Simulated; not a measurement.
# BSN3: the cost of one run

Computed with an electronic-structure code (DFT PBE, scalar-relativistic, plane waves, PAW, unless a step's input says otherwise).

### 1 The system as given

It takes space group Pm-3m (No. 221, cubic). Conventional cell: a = 3.758 Å, b = 3.758 Å, c = 3.758 Å, α = 90.00°, β = 90.00°, γ = 90.00°. B (site symmetry m-3m) is surrounded by 6 N at 1.88 Å. S (site symmetry m-3m) is surrounded by 12 N at 2.66 Å. Around N (site symmetry 4/mmm) lie 2 B at 1.88 Å.

Structure file:

```
CELL_PARAMETERS angstrom
3.75756 0.00000 0.00000
0.00000 3.75756 0.00000
0.00000 0.00000 3.75756
ATOMIC_POSITIONS crystal
B 0.50000 0.50000 0.50000
S 0.00000 0.00000 0.00000
N 0.00000 0.50000 0.50000
N 0.50000 0.00000 0.50000
N 0.50000 0.50000 0.00000
```

A structure generator made this guess: species swapped into a database cell of TlCuCl3 (Pm-3m, No. 221), with S on the Tl sites, B on the Cu sites and N on the Cl sites. The dimensions are guesses.

### 2 A first look at the guess

input.yaml reads:

```yaml
crystal:
  lattice:
    - [3.75756222, 0.0, 0.0]
    - [0.0, 3.75756222, 0.0]
    - [0.0, 0.0, 3.75756222]
  atoms:
    - { symbol: B, position: [0.5, 0.5, 0.5] }
    - { symbol: S, position: [0.0, 0.0, 0.0] }
    - { symbol: "N", position: [0.0, 0.5, 0.5] }
    - { symbol: "N", position: [0.5, 0.0, 0.5] }
    - { symbol: "N", position: [0.5, 0.5, 0.0] }
basis:
  ecutwfc: 420
kpoints:
  mp_grid: { grid: [4, 4, 4] }
hamiltonian:
  xc: pbe
scf:
  occupations: { method: gaussian, width: 0.1 }
  lower_state_search: "off"
output:
  forces: true
  stress: true
  eigenvalues: true
```

The run is started by

```sh
$ dft run input.yaml --threads 1 --pin off --max-ram 2560MiB --backend cpu --events-out ev --progress --plain --runs-dir out
```

What time and memory should one allow on 1 thread of Intel Xeon at 2.70GHz, shared host?

About 1.3 s, with a peak of 0.3 GiB.
